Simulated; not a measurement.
**MnInC4N4: from a guess to a relaxed structure**

Where does this trial cell of MnInC4N4 go when cell and atoms are let free?

Program: an electronic-structure code. Level of theory: DFT PBE, scalar-relativistic, plane waves, PAW. These are calculated values, not measurements.

### Step 1. Starting point

Symmetry: P-43m, No. 215, cubic system. Conventional cell: a = 6.011 Å, b = 6.011 Å, c = 6.011 Å, α = 90.00°, β = 90.00°, γ = 90.00°. Mn (site symmetry -43m) has 4 C at 1.94 Å in its first shell of neighbours. In (site symmetry -43m) has 4 N at 2.10 Å in its first shell of neighbours. Around C (site symmetry 3m) lie 1 N at 1.17 Å and 1 Mn at 1.94 Å. Around N (site symmetry 3m) lie 1 C at 1.17 Å.

Coordinates:

```
Mn In C N
1.0
     6.01079    0.00000    0.00000
     0.00000    6.01079    0.00000
     0.00000    0.00000    6.01079
Mn In C N
1 1 4 4
Direct
  0.00000 0.00000 0.00000
  0.50000 0.50000 0.50000
  0.18615 0.18615 0.18615
  0.18615 0.81385 0.81385
  0.81385 0.18615 0.81385
  0.81385 0.81385 0.18615
  0.29853 0.29853 0.29853
  0.29853 0.70147 0.70147
  0.70147 0.29853 0.70147
  0.70147 0.70147 0.29853
```

Recipe of the guess: two interpenetrating cyanide-bridged diamond nets (P-43m, No. 215). Lengths come from tabulated atomic sizes and are only a guess.

### Step 2. A first look at the guess

Input file input.yaml:

```yaml
crystal:
  lattice:
    - [6.01079365, 0.0, 0.0]
    - [0.0, 6.01079365, 0.0]
    - [0.0, 0.0, 6.01079365]
  atoms:
    - { symbol: Mn, position: [0.0, 0.0, 0.0], spin: 4.0 }
    - { symbol: In, position: [0.5, 0.5, 0.5] }
    - { symbol: C, position: [0.18614927, 0.18614927, 0.18614927] }
    - { symbol: C, position: [0.18614927, 0.81385073, 0.81385073] }
    - { symbol: C, position: [0.81385073, 0.18614927, 0.81385073] }
    - { symbol: C, position: [0.81385073, 0.81385073, 0.18614927] }
    - { symbol: "N", position: [0.2985304, 0.2985304, 0.2985304] }
    - { symbol: "N", position: [0.2985304, 0.7014696, 0.7014696] }
    - { symbol: "N", position: [0.7014696, 0.2985304, 0.7014696] }
    - { symbol: "N", position: [0.7014696, 0.7014696, 0.2985304] }
basis:
  ecutwfc: 420
kpoints:
  mp_grid: { grid: [4, 4, 4] }
hamiltonian:
  xc: pbe
scf:
  occupations: { method: gaussian, width: 0.1 }
  lower_state_search: "off"
output:
  forces: true
  stress: true
  eigenvalues: true
  populations: true
magnetization:
  spin_polarized: true
```

Run with:

```sh
dft run input.yaml --threads 1 --pin off --max-ram 2560MiB --backend cpu --events-out ev --progress --plain --runs-dir out
```

Standard output, shortened:

```text
[...]
SCF converged after 14 iterations
Magnetization: 4.0000 μB (34.0000 up, 30.0000 down)
Absolute magnetization: 4.1659 μB (∫|ρ↑−ρ↓|, with the PAW one-centre terms)
Spin contamination: 0.0651 ħ² per cell (⟨S²⟩ above its minimum at these occupations)
[...]
Free energy (F): -12031.951124 eV
[...]
E sigma→0 (E₀):  -12031.926537 eV
Entropy (-TS):   -0.049175 eV (-4.917 meV/atom)
Fermi energy:    2.396652 eV
[...]
--- Forces (eV/Å), atoms counted from 1 ---
  atom   1  Mn    -0.00000000     0.00000000    -0.00000000
  atom   2  In    -0.00000000     0.00000000    -0.00000000
  atom   3  C     -0.39475974    -0.39475974    -0.39475974
[...]
  atom   8  N      0.78761034    -0.78761034    -0.78761034
[...]
--- Stress (GPa, compression-positive) ---
        1.592977      -0.000000       0.000000
       -0.000000       1.592977      -0.000000
        0.000000      -0.000000       1.592977
  P = ⅓ Tr σ = 1.5930 GPa (15.930 kbar)
--- Band table (eV; the first three rows and the last of 20) ---
[...]
--- Löwdin populations: 10 sites ---
  site symbol       q [e]    m [muB]
     0     Mn     14.1226     3.1213
     1     In     11.8993     0.0349
     2      C      4.0869     0.0554
     3      C      4.0869     0.0554
     4      C      4.0869     0.0554
     5      C      4.0869     0.0554
     6      N      5.2734     0.1287
     7      N      5.2734     0.1287
     8      N      5.2734     0.1287
     9      N      5.2734     0.1287
  spilling = 0.008391 (of n_electrons = 64.000000)
```

Wall time 19 s (1 thread of Intel Xeon Platinum 8488C (Sapphire Rapids), shared host); peak memory 0.57 GiB.

Site by site:

| atom | moment in the atom's sphere (μB) | Löwdin electrons |
| --- | --- | --- |
| Mn1 | 2.50 | 14.12 |
| In2 | 0.00 | 11.90 |
| C3 | -0.01 | 4.09 |
| C4 | -0.01 | 4.09 |
| C5 | -0.01 | 4.09 |
| C6 | -0.01 | 4.09 |
| N7 | 0.05 | 5.27 |
| N8 | 0.05 | 5.27 |
| N9 | 0.05 | 5.27 |
| N10 | 0.05 | 5.27 |

The Löwdin counts miss 0.54 of the 64 electrons, which the atomic orbitals do not span, so they are no charges.

From the probe: pressure 1.6 GPa, largest force 1.36 eV/Å, gap on this mesh none (metal). A guess like this is first relaxed loosely on the coarse mesh.

### Step 3. A loose first relaxation

input.yaml: that of step 2 with these lines changed.

```diff
@@ -32 +32,6 @@
   spin_polarized: true
+relax:
+  adjacent_minimum: "off"
+  f_tol: 0.04
+  max_steps: 70
+  cell: { stress_tol: 0.4 }
```

Run with:

```sh
dft run input.yaml --threads 1 --pin off --max-ram 2560MiB --backend cpu --events-out ev --progress --plain --runs-dir out
```

Standard output:

```text
Warning: RAYON_NUM_THREADS=1 ignored (pool sized by the plan → 1); use --threads N
Engine: dft, x86_64-unknown-linux-gnu
Pseudopotentials: kind: paw
Pseudopotential: Mn, paw, valence charge 15, recommended cutoff 420 eV (normal), Mn.paw
Pseudopotential: In, paw, valence charge 13, recommended cutoff 420 eV (normal), In.paw
Pseudopotential: C, paw, valence charge 4, recommended cutoff 420 eV (normal), C.paw
Pseudopotential: N, paw, valence charge 5, recommended cutoff 420 eV (normal), N.paw
Functional definition: PBE
  parameter kappa = 0.804
  parameter beta = 0.06672455060314922
  exchange = pbe_x(kappa = kappa, mu = beta*pi^2/3)
  correlation = pbe_c(beta = beta)
Crystal: 10 atoms, lattice volume = 217.168 Å³
Basis set: ecut = 420 eV, 4169 PW (Γ), exchange–correlation on 90×90×90 points (8 copies of the dense FFT grid, shifted against one another)
Bands: 44, of which v1, the nominal top of the filled ones, is band 32 counted from 1 (31 counted from 0)
Symmetry: 24 space group operations
Space group: P-43m (ITA 215), of the structure as read, at distance tolerance 6.0e-5 Å
Magnetic group: BNS 215.70 (UNI 1572), of the structure as read, at distance tolerance 6.0e-5 Å
k-points: 10 of 64 (time reversal used)
Non-local potential: Mn, projectors of the file, l = 0: 3, l = 1: 2, l = 2: 3, l = 3: 1
Non-local potential: In, projectors of the file, l = 0: 2, l = 1: 2, l = 2: 2, l = 3: 2
Non-local potential: C, projectors of the file, l = 0: 2, l = 1: 2, l = 2: 1
Non-local potential: N, projectors of the file, l = 0: 2, l = 1: 2, l = 2: 1
PAW form: soft (Blöchl's): semilocal exchange-correlation on the pseudo side does not see the compensation charge
PAW one-centre angular grid: Mn, 590 points (default); XC on 64 Gauss nodes
PAW one-centre angular grid: In, 590 points (default); XC on 64 Gauss nodes
PAW one-centre angular grid: C, 110 points (default); XC on 64 Gauss nodes
PAW one-centre angular grid: N, 110 points (default); XC on 64 Gauss nodes
Initial density: superposition of atomic densities (chi_scale 0.1, normalization cell, long waves kept (reshape's long-wave potential 0.16 eV rms))
Starting moments: Σ|m| = 4 μB on 1 of 10 sites
Initial wavefunctions: pseudopotential atomic-orbital guess
Functional: x = pbe(κ = 0.804, μ = 0.2195149727645171), c = pbe(β = 0.06672455060314922)
SCF iter   1: F=—  HF=-12046.548226 eV  |F-HF|=—  |Δ(HF+E_count)|=         —  Δρ=1.10e-1 (↑6.42e-2 ↓1.10e-1)  dr2=9.15e1  dr2_m=1.65e0  M=3.985 μB ∫|m|=3.985 μB  β_m=0.30  ethr=3.10e-3  ⟨swp⟩=7.1  Hψ=3970  notcnv=0
preconditioner: auto → none  [metal: Δε(μ)=0.013 eV  Ē_g=12.284 eV  σ=0.100 eV  W_gap=0.07  n_scr=32 (ndim 8)  ℏωp=18.9 eV  f_vac=0.207  D(μ)=10.66/eV (n_scr^D=92)  sad-step TF]
SCF iter   2: F=—  HF=-12036.538576 eV  |F-HF|=—  |Δ(HF+E_count)|=    1.00e1  Δρ=4.44e-2 (↑4.44e-2 ↓3.47e-2)  dr2=1.27e1  dr2_m=5.52e-1  M=4.000 μB ∫|m|=4.035 μB  β_m=0.30  ethr=3.10e-3  ⟨swp⟩=4.1  Hψ=2150  notcnv=0  defer=80
Mixer restart at iter 2: flushing history
spin-set hold released at iteration 2 (the charge has settled, or the pull on large starting moments outlasts its swing): the magnetisation degrees of freedom join the quasi-Newton model from the next iteration; the mixer history was flushed
SCF iter   3: F=—  HF=-12032.683939 eV  |F-HF|=—  |Δ(HF+E_count)|=    3.85e0  Δρ=2.79e-2 (↑2.79e-2 ↓1.99e-2)  dr2=2.77e0  dr2_m=3.01e-1  M=4.000 μB ∫|m|=4.052 μB  β_m=0.40  ethr=3.10e-3  ⟨swp⟩=3.0  Hψ=1903  notcnv=0  defer=105
SCF iter   4: F=—  HF=-12032.291099 eV  |F-HF|=—  |Δ(HF+E_count)|=   3.93e-1  Δρ=1.77e-2 (↑1.24e-2 ↓1.77e-2)  dr2=2.96e0  dr2_m=3.06e-2  M=4.000 μB ∫|m|=4.072 μB  β_m=0.34  ethr=3.10e-3  ⟨swp⟩=2.8  Hψ=1808  notcnv=0  defer=100
SCF iter   5: F=—  HF=-12032.063341 eV  |F-HF|=—  |Δ(HF+E_count)|=   2.28e-1  Δρ=2.23e-2 (↑2.23e-2 ↓6.58e-3)  dr2=1.76e0  dr2_m=1.52e-1  M=4.000 μB ∫|m|=4.114 μB  β_m=0.28  ethr=3.10e-3  ⟨swp⟩=3.5  Hψ=1472  notcnv=0  defer=105
SCF iter   6: F=—  HF=-12031.930425 eV  |F-HF|=—  |Δ(HF+E_count)|=   1.33e-1  Δρ=7.33e-3 (↑7.33e-3 ↓3.35e-3)  dr2=1.16e-1  dr2_m=3.45e-2  M=4.000 μB ∫|m|=4.114 μB  β_m=0.37  ethr=2.75e-3  ⟨swp⟩=2.2  Hψ=1160  notcnv=0  defer=97
SCF iter   7: F=—  HF=-12031.948048 eV  |F-HF|=—  |Δ(HF+E_count)|=   1.76e-2  Δρ=3.41e-3 (↑3.41e-3 ↓9.57e-4)  dr2=2.44e-2  dr2_m=7.69e-3  M=4.000 μB ∫|m|=4.136 μB  β_m=0.53  ethr=1.82e-4  ⟨swp⟩=2.3  Hψ=1101  notcnv=0  defer=99
SCF iter   8: F=—  HF=-12031.951178 eV  |F-HF|=—  |Δ(HF+E_count)|=   3.13e-3  Δρ=1.05e-3 (↑1.05e-3 ↓2.41e-4)  dr2=2.19e-3  dr2_m=6.84e-4  M=4.000 μB ∫|m|=4.154 μB  β_m=0.64  ethr=3.81e-5  ⟨swp⟩=1.6  Hψ=946  notcnv=0  defer=99
SCF iter   9: F=—  HF=-12031.951154 eV  |F-HF|=—  |Δ(HF+E_count)|=   2.47e-5  Δρ=1.80e-4 (↑1.27e-4 ↓1.80e-4)  dr2=3.19e-5  dr2_m=3.78e-5  M=4.000 μB ∫|m|=4.161 μB  β_m=0.78  ethr=3.42e-6  ⟨swp⟩=2.0  Hψ=1020  notcnv=0  defer=99
SCF iter  10: F=—  HF=-12031.951125 eV  |F-HF|=—  |Δ(HF+E_count)|=   2.88e-5  Δρ=5.74e-5 (↑4.48e-5 ↓5.74e-5)  dr2=2.45e-5  dr2_m=1.66e-6  M=4.000 μB ∫|m|=4.164 μB  β_m=0.79  ethr=4.98e-8  ⟨swp⟩=2.1  Hψ=1452  notcnv=0  defer=99
SCF iter  11: F=—  HF=-12031.951124 eV  |F-HF|=—  |Δ(HF+E_count)|=   7.39e-7  Δρ=2.39e-5 (↑2.39e-5 ↓1.44e-5)  dr2=2.02e-6  dr2_m=2.85e-7  M=4.000 μB ∫|m|=4.165 μB  β_m=0.75  ethr=3.83e-8  ⟨swp⟩=2.0  Hψ=1101  notcnv=0  defer=99
iter 12 did not close the SCF: its close was put off for a magnetic moment that had not settled (scf_convergence_deferred on its scf_iter line)
SCF iter  12: F=-12031.951124 eV  HF=-12031.951124 eV  |F-HF|=1.57e-8  |Δ(HF+E_count)|=   1.73e-7  Δρ=6.90e-6 (↑6.90e-6 ↓5.26e-6)  dr2=6.02e-8  dr2_m=6.51e-8  M=4.000 μB ∫|m|=4.166 μB  β_m=0.82  ethr=1.56e-10  ⟨swp⟩=11.5  Hψ=5528  notcnv=0
SCF iter  13: F=—  HF=-12031.951124 eV  |F-HF|=—  |Δ(HF+E_count)|=   1.28e-7  Δρ=8.27e-6 (↑5.75e-6 ↓8.27e-6)  dr2=5.72e-7  dr2_m=1.60e-8  M=4.000 μB ∫|m|=4.166 μB  β_m=0.60  ethr=9.41e-11  ⟨swp⟩=2.6  Hψ=1474  notcnv=0  recentre
SCF iter  14: F=-12031.951124 eV  HF=-12031.951124 eV  |F-HF|=7.63e-8  |Δ(HF+E_count)|=   7.00e-8  Δρ=5.16e-6 (↑5.16e-6 ↓9.66e-7)  dr2=8.51e-8  dr2_m=9.44e-9  M=4.000 μB ∫|m|=4.166 μB  ethr=9.41e-11  ⟨swp⟩=2.5  Hψ=3093  notcnv=0
SCF 1 converged in 14 iterations: F = -12031.951124 eV  dr2 = 8.51e-8
relax step   1: F+E_penalty+E_count = -12031.95112403 eV  Δ(F+E_penalty+E_count) = +0.000e0 eV  max|allowed force component| = 7.876e-1 eV/Å  Δτ_max = 0.0000 Å  P = +1.593 GPa  Ω = 217.168 Å³  (14 SCF iters, dr2 threshold 1.00e-7 eV, accepted)
[... 16 lines left out ...]
relax step   2: F+E_penalty+E_count = -12032.00149291 eV  Δ(F+E_penalty+E_count) = -5.037e-2 eV  max|allowed force component| = 1.170e-1 eV/Å  Δτ_max = 0.0216 Å  P = +0.527 GPa  Ω = 218.100 Å³  energy of the carried Pulay correction = -1.617e-3 eV  (8 SCF iters, dr2 threshold 1.00e-6 eV, accepted)
[... 13 lines left out ...]
relax step   3: F+E_penalty+E_count = -12032.00731939 eV  Δ(F+E_penalty+E_count) = -5.826e-3 eV  max|allowed force component| = 6.525e-2 eV/Å  Δτ_max = 0.0100 Å  P = +0.095 GPa  Ω = 220.282 Å³  energy of the carried Pulay correction = -5.372e-3 eV  (8 SCF iters, dr2 threshold 8.56e-7 eV, accepted)
[... 12 lines left out ...]
relax step   4: F+E_penalty+E_count = -12032.00679126 eV  Δ(F+E_penalty+E_count) = +5.281e-4 eV  max|allowed force component| = 2.293e-3 eV/Å  Δτ_max = 0.0039 Å  P = +0.003 GPa  Ω = 221.141 Å³  energy of the carried Pulay correction = -6.839e-3 eV  (7 SCF iters, dr2 threshold 2.66e-7 eV, accepted)
[... 10 lines left out ...]
relax step   5: F+E_penalty+E_count = -12032.01303518 eV  Δ(F+E_penalty+E_count) = -6.244e-3 eV  max|allowed force component| = 2.640e-3 eV/Å  Δτ_max = 0.0000 Å  P = +0.050 GPa  Ω = 221.141 Å³  stress off target by 5.01e-2 GPa  SCF on the basis re-selected at this cell (its energy is not comparable with the rows above)  (6 SCF iters)
basis re-selected at this cell: Δ(F+E_penalty+E_count) = -6.244e-3 eV, ΔP = +0.048 GPa vs the last step (what re-selecting the basis moved, of the pressure what is left beyond the Pulay correction that the steps carried, after the strain that the cell walked since its last selection, with what the two solves' SCF thresholds leave and, on support functions, any second-order correction that the steps lacked; it is no measure of the basis error at this ecutwfc). This SCF's stress stands 5.01e-2 GPa from its target on what of the cell is left free (relax.cell.stress_tol is 4.00e-1 GPa) and its largest allowed force component is 2.64e-3 eV/Å (relax.f_tol is 4.00e-2 eV/Å): within both
SCF converged after 6 iterations
Magnetization: 4.0000 μB (34.0000 up, 30.0000 down)
Absolute magnetization: 4.1750 μB (∫|ρ↑−ρ↓|, with the PAW one-centre terms)
Spin contamination: 0.0746 ħ² per cell (⟨S²⟩ above its minimum at these occupations)
Per-site moments (μB) at R_I (Å): [(2.6313322816477225, 0.8155697255485581), (0.004036667892733471, 0.8581673722587748), (-0.010792266301883988, 0.48654628867534716), (-0.010792266301884004, 0.48654628867534755), (-0.010792266301883974, 0.48654628867534755), (-0.010792266301883966, 0.48654628867534755), (0.04116373834058793, 0.48654628867534716), (0.04116373834058806, 0.48654628867534755), (0.041163738340588035, 0.48654628867534755), (0.04116373834058808, 0.48654628867534755)]
Free energy (F): -12032.013035 eV
Harris-Foulkes:  -12032.013035 eV  (|F-HF|=6.80e-10)
Internal energy: -12031.963904 eV  (E = F + TS)
E sigma→0 (E₀):  -12031.988469 eV
Entropy (-TS):   -0.049131 eV (-4.913 meV/atom)
Fermi energy:    2.382866 eV
--- Per-component energies (eV) ---
  E_band       = -814.789418
  E_kinetic    = 1399.982592
  E_local      = -7602.373390  (includes V_loc(G=0)·N_el)
  E_nonlocal   = 914.617273
  E_hartree    = 2975.194853
  E_xc         = -744.165802
  E_vxc        = -764.449284  (∫ρ·V_xc dr)
  E_paw        = -6366.919128  (= ΣΔE_a)
  E_vpaw       = -712.956047  (= ΣTr[D̂ρ^β])
  E_aug_tail   = 0.000448  (compensation charges beyond the density's cutoff)
  E_ewald      = -2608.300749
  E_smearing   = -0.049131  (= −TS)
  E_closure    = -0.000000  (closes the sum)
  Σ components = -12032.013035   (vs F -12032.013035, Δ=0.00e0)
--- Forces (eV/Å), atoms counted from 1 ---
  atom   1  Mn    -0.00000000     0.00000000     0.00000000
  atom   2  In    -0.00000000     0.00000000     0.00000000
  atom   3  C      0.00264049     0.00264049     0.00264049
  atom   4  C      0.00264049    -0.00264049    -0.00264049
  atom   5  C     -0.00264049     0.00264049    -0.00264049
  atom   6  C     -0.00264049    -0.00264049     0.00264049
  atom   7  N     -0.00090720    -0.00090720    -0.00090720
  atom   8  N     -0.00090720     0.00090720     0.00090720
  atom   9  N      0.00090720    -0.00090720     0.00090720
  atom  10  N      0.00090720     0.00090720    -0.00090720
  max |Σ_I F_I| component: 2.19e-17 eV/Å
--- Stress (GPa, compression-positive) ---
        0.050064      -0.000000       0.000000
       -0.000000       0.050064      -0.000000
        0.000000      -0.000000       0.050064
  P = ⅓ Tr σ = 0.0501 GPa (0.501 kbar)
--- Band table (eV; the first three rows and the last of 20) ---
  k-point 0 ↑: bands = ["-78.3723", "-47.1215", "-47.1215", "-47.1215", "-16.7211", "-16.6779", "-16.6779", "-16.6779", "-13.8766", "-13.8766", "-13.8766", "-13.7042", "-13.7042", "-8.4143", "-6.0288", "-6.0288", "-6.0288", "-4.9124", "-3.2924", "-3.2924", "-3.2924", "-3.1755", "-3.1755", "-2.6407", "-2.6407", "-2.6407", "-2.6090", "-2.6090", "-2.6090", "0.3759", "0.3759", "1.0531", "1.0531", "1.0531", "4.4699", "4.8843", "4.8843", "4.8843", "5.5894", "5.5894", "6.1575", "6.1575", "6.1575", "6.3737"]
[... 3 lines left out ...]
--- Relaxed structure (4 steps of the walk, 4 accepted, 1 SCFs on fresh bases) ---
  F+E_penalty+E_count = -12032.01303518 eV   max|allowed force component| = 2.640e-3 eV/Å   (the final SCF, on the basis selected at the relaxed cell)
  cell:  # Å, volume = 221.1406 Å³
    - [6.047225186480737, 9.148167235839372e-34, 8.40989409049093e-33]
    - [-9.30866139787164e-34, 6.047225186480737, -6.419766481290786e-34]
    - [8.441992922897383e-33, -1.2839532962581574e-34, 6.047225186480737]
  atoms:
    - { symbol: Mn, position: [-1.4790821864898293e-19, 4.689772786431097e-20, -7.215035056047919e-20] }
    - { symbol: In, position: [0.5, 0.5, 0.5] }
    - { symbol: C, position: [0.18876452289818527, 0.18876452289818527, 0.18876452289818527] }
    - { symbol: C, position: [0.18876452289818527, 0.8112354771018148, 0.8112354771018148] }
    - { symbol: C, position: [0.8112354771018148, 0.18876452289818527, 0.8112354771018148] }
    - { symbol: C, position: [0.8112354771018148, 0.8112354771018148, 0.18876452289818527] }
    - { symbol: N, position: [0.3013762042451241, 0.3013762042451241, 0.3013762042451241] }
    - { symbol: N, position: [0.3013762042451241, 0.6986237957548758, 0.6986237957548758] }
    - { symbol: N, position: [0.6986237957548758, 0.3013762042451241, 0.6986237957548758] }
    - { symbol: N, position: [0.6986237957548758, 0.6986237957548758, 0.3013762042451241] }
--- Löwdin populations: 10 sites ---
  site symbol       q [e]    m [muB]
     0     Mn     14.1060     3.2425
     1     In     11.8976     0.0298
     2      C      4.0905     0.0450
     3      C      4.0905     0.0450
     4      C      4.0905     0.0450
     5      C      4.0905     0.0450
     6      N      5.2767     0.1119
     7      N      5.2767     0.1119
     8      N      5.2767     0.1119
     9      N      5.2767     0.1119
  spilling = 0.008242 (of n_electrons = 64.000000)
```

It took 67 s on 1 thread of Intel Xeon Platinum 8488C (Sapphire Rapids), shared host; peak memory 0.61 GiB.

The steps of the relaxation:

```csv
step,energy from step 1 (eV/cell),largest force component (eV/Å),pressure (GPa),volume (Å³)
1,0.0000,0.7876,1.59,217.17
2,-0.0504,0.1170,0.53,218.10
3,-0.0562,0.0653,0.10,220.28
4,-0.0557,0.0023,0.00,221.14
5,-0.0619,0.0026,0.05,221.14
```

Step 1 is the start. Step 5 repeats the geometry before it on a plane-wave basis chosen anew for that cell, so its energy need not be comparable with the rows above.

|  | before | after | change |
| --- | --- | --- | --- |
| a (Å) | 6.011 | 6.047 | +0.6 % |
| b (Å) | 6.011 | 6.047 | +0.6 % |
| c (Å) | 6.011 | 6.047 | +0.6 % |
| volume (Å³/atom) | 21.72 | 22.11 | +1.8 % |
| shortest distance (Å) | 1.170 | 1.180 | +0.8 % |
| space group (0.01 Å) | P-43m | P-43m | same |

The run keeps the 24 symmetry operations of the start, so it could not have lowered the symmetry.

Per atom:

| atom | moment in the atom's sphere (μB) | Löwdin electrons |
| --- | --- | --- |
| Mn1 | 2.63 | 14.11 |
| In2 | 0.00 | 11.90 |
| C3 | -0.01 | 4.09 |
| C4 | -0.01 | 4.09 |
| C5 | -0.01 | 4.09 |
| C6 | -0.01 | 4.09 |
| N7 | 0.04 | 5.28 |
| N8 | 0.04 | 5.28 |
| N9 | 0.04 | 5.28 |
| N10 | 0.04 | 5.28 |

The Löwdin counts miss 0.53 of the 64 electrons, which the atomic orbitals do not span, so they are no charges.

[end of part 1 of 3]
